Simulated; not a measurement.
**Sr2CuO3 (Immm): which magnetic order lies lowest**

Method: DFT PBE, scalar-relativistic, plane waves, PAW.

## 1. The system as given

The structure is orthorhombic, space group Immm (No. 71). Conventional cell: a = 3.545 Å, b = 3.972 Å, c = 12.671 Å, α = 90.00°, β = 90.00°, γ = 90.00°. Sr (site symmetry mm2) has 7 O at 2.52 to 2.66 Å as nearest neighbours. Cu (site symmetry mmm) has 4 O at 1.96 to 1.99 Å as nearest neighbours. Around O (site symmetry mm2) lie 1 Cu at 1.96 Å and 5 Sr at 2.52 to 2.66 Å. O (site symmetry mmm) is surrounded by 2 Cu at 1.99 Å and 4 Sr at 2.57 Å.

Structure file:

```
CELL_PARAMETERS angstrom
-1.77254 1.98601 6.33540
1.77254 -1.98601 6.33540
1.77254 1.98601 -6.33540
ATOMIC_POSITIONS crystal
Sr 0.14674 0.64674 0.50000
Sr 0.85326 0.35326 0.50000
Cu 0.50000 0.00000 0.50000
O 0.34525 0.84525 0.50000
O 0.65475 0.15475 0.50000
O 0.00000 0.00000 0.00000
```

An earlier run at PBE left this cell at 14.868 Å³/atom and 0.01 GPa (12×12×12 mesh).

## 2. Ferromagnetic, larger cell

Contents of input.yaml:

```yaml
crystal:
  lattice:
    - [3.5450813496, 0.0, 0.0]
    - [0.0, 3.9720231342, 0.0]
    - [0.0, 0.0, 12.6707979875]
  atoms:
    - { symbol: Sr, position: [0.5, 0.0, 0.1467391417] }
    - { symbol: Sr, position: [0.0, 0.5, 0.3532608583] }
    - { symbol: Cu, position: [0.0, 0.5, 0.0], spin: 1.0 }
    - { symbol: O, position: [0.5, 0.0, 0.3452467538] }
    - { symbol: O, position: [0.0, 0.5, 0.1547532462] }
    - { symbol: O, position: [0.0, 0.0, 0.0] }
    - { symbol: Sr, position: [1.0, 0.5, 0.6467391417] }
    - { symbol: Sr, position: [0.5, 1.0, 0.8532608583] }
    - { symbol: Cu, position: [0.5, 1.0, 0.5], spin: 1.0 }
    - { symbol: O, position: [1.0, 0.5, 0.8452467538] }
    - { symbol: O, position: [0.5, 1.0, 0.6547532462] }
    - { symbol: O, position: [0.5, 0.5, 0.5] }
basis:
  ecutwfc: 420
  ecutrho_ratio: 4
kpoints:
  mp_grid: { grid: [6, 6, 2] }
hamiltonian:
  xc: pbe
scf:
  occupations: { method: gaussian, width: 0.05 }
  lower_state_search: "off"
output:
  forces: true
  stress: true
  eigenvalues: true
  populations: true
magnetization:
  spin_polarized: true
```

The run is started by

```console
> dft run input.yaml --threads 4 --pin off --max-ram 10240MiB --backend cpu --events-out ev --progress --plain --runs-dir out
```

What time and memory should one allow on 4 threads of Arm Neoverse V1, shared host?

About 32 s, with a peak of 0.94 GiB.
